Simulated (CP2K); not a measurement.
**SnNH4F (SMILES [NH2][SnH2][F]) at GFN2-xTB**

Aim: the vertical ionisation energy of SnNH4F at GFN2-xTB, from 2 runs. 

Program for the calculation: CP2K 2026.2.

9 further runs of the same task are left out: 3 that didn't finish, 6 set aside as unsound or not needed.

**1. The structure to begin with**

SnNH4F: 7 atoms, total charge 0, spin state singlet. As SMILES, `[NH2][SnH2][F]`. The coordinates come from a PBE0-D4/def2-TZVP relaxation. This is one conformer, not always the lowest.

Bond lengths: N1–Sn2 1.995 Å, Sn2–F3 1.926 Å, N1–H4 1.008 Å, N1–H5 1.008 Å, Sn2–H6 1.699 Å, Sn2–H7 1.699 Å. Angles: N1–Sn2–F3 105.2°, N1–Sn2–H6 111.6°, N1–Sn2–H7 111.8°, F3–Sn2–H6 103.8°, F3–Sn2–H7 103.8°, Sn2–N1–H4 117.7°, Sn2–N1–H5 117.8°, H6–Sn2–H7 119.0°, H4–N1–H5 110.3°.

**2. A single-point energy at GFN2-xTB**

Input file molecule.xyz:

```xyz
7

N     -0.824600     0.088300    -0.943000
Sn     0.497700    -0.065100     0.542900
F      0.233900    -1.827500     1.272400
H     -1.584200     0.741400    -0.829600
H     -0.469500     0.125500    -1.885700
H      0.113100     0.971100     1.833800
H      2.094900    -0.101800    -0.036600
```

Input file run.inp:

```
&FORCE_EVAL
  METHOD QUICKSTEP
  &DFT
    &QS
      METHOD XTB
      EPS_DEFAULT 1.0E-10
      &XTB
        GFN_TYPE TBLITE
        &TBLITE
          METHOD GFN2
        &END TBLITE
        CHECK_ATOMIC_CHARGES F
      &END XTB
    &END QS
    &POISSON
      PERIODIC NONE
      POISSON_SOLVER ANALYTIC
    &END POISSON
    &SCF
      SCF_GUESS ATOMIC
      EPS_SCF 1.0E-06
      MAX_SCF 150
      ADDED_MOS 2
      &DIAGONALIZATION
        ALGORITHM STANDARD
      &END DIAGONALIZATION
      &MIXING
        METHOD DIRECT_P_MIXING
        ALPHA 0.4
      &END MIXING
    &END SCF
    &PRINT
      &MOMENTS
        PERIODIC F
        REFERENCE COM
        MAX_MOMENT 1
      &END MOMENTS
      &MO ON
        ENERGIES T
        OCCUPATION_NUMBERS T
        NDIGITS 6
        &EACH
          QS_SCF 0
        &END EACH
        ADD_LAST NUMERIC
      &END MO
      &HIRSHFELD OFF
      &END HIRSHFELD
    &END PRINT
  &END DFT
  &SUBSYS
    &CELL
      ABC 19.7 18.8 19.7
      PERIODIC NONE
    &END CELL
    &TOPOLOGY
      COORD_FILE_NAME molecule.xyz
      COORD_FILE_FORMAT XYZ
      &CENTER_COORDINATES
      &END CENTER_COORDINATES
    &END TOPOLOGY
  &END SUBSYS
&END FORCE_EVAL

&GLOBAL
  PROJECT_NAME run
  RUN_TYPE ENERGY
  PRINT_LEVEL MEDIUM
&END GLOBAL
```

Started as:

```console
OMP_NUM_THREADS=1 cp2k.psmp -i run.inp -o run.out
```

Output:

```text
CP2K| version string:                                       CP2K version 2026.2
 CP2K| Input file name                                                   run.inp

 GLOBAL| Basis set file name                                           BASIS_SET
 GLOBAL| Potential file name                                           POTENTIAL
 GLOBAL| Coordinate file name                                       molecule.xyz
 GLOBAL| Method name                                                        CP2K
 GLOBAL| Project name                                                        run
 GLOBAL| Run type                                                         ENERGY
 GLOBAL| FFT library                                                       FFTW3
 GLOBAL| Diagonalization library                                       ScaLAPACK
 GLOBAL| Global print level                                               MEDIUM
 GLOBAL| Total number of message passing processes                             1
 GLOBAL| Number of threads for this process                                    1
 GLOBAL| CPU model name                                                  UNKNOWN

 CELL| Volume [angstrom^3]:                                          7296.092000
 CELL| Vector a [angstrom]:      19.700     0.000     0.000   |a| =    19.700000
 CELL| Vector b [angstrom]:       0.000    18.800     0.000   |b| =    18.800000
 CELL| Vector c [angstrom]:       0.000     0.000    19.700   |c| =    19.700000
 CELL| Angle (b,c), alpha [degree]:                                    90.000000
 CELL| Angle (a,c), beta  [degree]:                                    90.000000
 CELL| Angle (a,b), gamma [degree]:                                    90.000000
 CELL| Numerically orthorhombic:                                             YES
 CELL| Periodicity                                                          NONE

 GENERATE|  Preliminary Number of Bonds generated:                             0
 GENERATE|  Achieved consistency in connectivity generation.

                  #####   #####        #     #   #     #       #
                 #     # #     #      #    ##### #     #   # #####  ####
                 #     # #           #       #   ###   #       #   #    #
                 #     #  #####     #        #   #  #  #   #   #   ######
                 #   # #       #   #         #   #   # #   #   #   #
                 #    #  #     #  #          #   #  #  # # #   #    #   #
                  #### #  #####  #           #   ###   ##  #   #     ###

                                   GFN2-xTB
                                 Version 0.0

 xTB| Parameter file                                             xTB1_parameters
 xTB| Basis expansion STO-NG                                                   6
 xTB| Basis expansion STO-NG for Hydrogen                                      4
 xTB| Repulsive pair potential accuracy                               0.1000E-09
 xTB| Repulsive enhancement factor                                      0.000000
 xTB| Halogen interaction potential                                            T
 xTB| Halogen interaction potential cutoff radius                         20.000
 xTB| Nonbonded interactions                                                   F
 xTB| vdW potential type:                                              DFTD3(BJ)
 xTB| D3 Dispersion: Parameter                                         dftd3.dat
 xTB| Huckel constants ks kp kd                        1.850     2.250     2.000
 xTB| Huckel constants ksp k2sh                                  2.080     2.850
 xTB| Mataga-Nishimoto exponent                                            2.000
 xTB| Repulsion potential exponent                                         1.500
 xTB| Coordination number scaling kcn(s) kcn(p) kc     0.006    -0.003    -0.005
 xTB| Electronegativity scaling                                           -0.007
 xTB| Halogen potential scaling kxr kx2                          1.300     0.440
 xTB| SCC mixer:                                                       AUTO
 xTB| tblite accuracy:                                                 1.000E+00
 xTB| tblite SCC mixer damping:                                            0.400
 xTB| tblite SCC mixer iterations:                                           250
 xTB| tblite SCC mixer memory:                                               250
 xTB| tblite SCC mixer solver:                                         GVD
 xTB| tblite SCC mixer omega0:                                         1.000E-02
 xTB| tblite SCC mixer min weight:                                     1.000E+00
 xTB| tblite SCC mixer max weight:                                     1.000E+05
 xTB| tblite SCC mixer weight factor:                                  1.000E-02

 ATOMIC KIND INFORMATION

  1. Atomic kind: N                                     Number of atoms:       1

     Orbital Basis Set                                                 N _STO-4G

       Number of orbital shell sets:                                           2
       Number of orbital shells:                                               2
       Number of primitive Cartesian functions:                                8
       Number of Cartesian basis functions:                                    4
       Number of spherical basis functions:                                    4
       Norm type:                                                              3

     AE Potential information for                                       Nitrogen
       Gaussian exponent of the core charge distribution:               3.555556
       Electronic configuration (s p d ...):                       2   3   0   0

[... 118 lines left out ...]
  Step     Update method      Time    Convergence         Total energy    Change
[... 31 lines left out ...]
    31 TBLite/Diag 0.40E+00    0.0     0.00000015       -11.7778699242 -5.68E-14

  *** SCF run converged in    31 steps ***

  Core Hamiltonian energy:                                    -11.85738295933021
  Repulsive potential energy:                                   0.05024208478498
  Electrostatic energy:                                         0.03200916924942
  Self-consistent dispersion energy:                           -0.00273945774097
  Non-self consistent dispersion energy:                        0.00000123881527
  Correction for halogen bonding:                               0.00000000000000
  Electronic entropic energy:                                  -0.00000000000000
  Fermi energy:                                                -0.27206143896009

  Total energy:                                               -11.77786992422150
  Total energy (extrapolated to T->0):                        -11.77786992422150

 MULLIKEN POPULATION ANALYSIS

  # Atom   Element   Kind        Atomic population                    Net charge
       1     N          1                 5.370274                     -0.370274
       2     Sn         2                 3.687773                      0.312227
       3     F          3                 7.308448                     -0.308448
       4     H          4                 0.834995                      0.165005
       5     H          4                 0.834971                      0.165029
       6     H          4                 0.981788                      0.018212
       7     H          4                 0.981752                      0.018248
 # Total charge                          20.000000                      0.000000

 TB_DIPOLE| Dipole type                                             non-periodic
 TB_DIPOLE| Ref. Point [Bohr]      18.76378638      18.09381565      19.56662152
 TB_DIPOLE| Moment [a.u.]           0.17004295       1.26524923      -0.54640744
 TB_DIPOLE| Moment [Debye]          0.43220602       3.21594246      -1.38882905
 TB_DIPOLE| Derivative [a.u.]       0.00000000       0.00000000       0.00000000

 MO| EIGENVALUES AND OCCUPATION NUMBERS
 MO|
 MO|  Index      Eigenvalue [a.u.]        Eigenvalue [eV]             Occupation
 MO|      1              -0.827682             -22.522375               2.000000
 MO|      2              -0.728530             -19.824313               2.000000
 MO|      3              -0.600070             -16.328726               2.000000
[... 17 lines of this table left out ...]
 MO|     21               0.597871              16.268899               0.000000
 MO| Sum:                                                              20.000000
 MO| E(Fermi):           -0.272061 a.u.         -7.403168 eV
 MO| Band gap:            0.162983 a.u.          4.435004 eV

 ENERGY| Total FORCE_EVAL ( QS ) energy [hartree]            -11.777869924221500

 MEMORY| Estimated peak process memory [MiB]                                 140

 -------------------------------------------------------------------------------
 ----                             MULTIGRID INFO                            ----
 -------------------------------------------------------------------------------
 total grid count     :           930              cutoff [a.u.]            1.00

 -------------------------------------------------------------------------------
 -                                                                             -
 -                                T I M I N G                                  -
 -                                                                             -
 -------------------------------------------------------------------------------
 SUBROUTINE                       CALLS  ASD         SELF TIME        TOTAL TIME
                                MAXIMUM       AVERAGE  MAXIMUM  AVERAGE  MAXIMUM
 CP2K                                 1  1.0    0.003    0.003    0.063    0.063
 qs_energies                          1  2.0    0.000    0.000    0.054    0.054
 scf_env_do_scf                       1  3.0    0.000    0.000    0.051    0.051
 scf_env_do_scf_inner_loop           31  4.0    0.006    0.006    0.050    0.050
 qs_scf_new_mos                      31  5.0    0.000    0.000    0.034    0.034
 calculate_dm_sparse                 32  6.0    0.000    0.000    0.020    0.020
 cp_dbcsr_plus_fm_fm_t               32  7.0    0.000    0.000    0.020    0.020
 dbcsr_multiply_generic              32  8.0    0.001    0.001    0.015    0.015
 make_m2s                            64  9.0    0.001    0.001    0.008    0.008
 qs_ks_update_qs_env                 31  5.0    0.000    0.000    0.007    0.007
 copy_dbcsr_to_fm                    63  6.4    0.000    0.000    0.007    0.007
 rebuild_ks_matrix                   31  6.0    0.000    0.000    0.007    0.007
 build_tblite_ks_matrix              31  7.0    0.006    0.006    0.007    0.007
 qs_diis_b_step                      30  6.0    0.000    0.000    0.006    0.006
 dbcsr_complete_redistribute        127  8.2    0.003    0.003    0.006    0.006
 -------------------------------------------------------------------------------

 -------------------------------------------------------------------------------
```

Wall time 0.32 s (1 thread of Arm Neoverse V1, shared host).

[end of part 1 of 2]
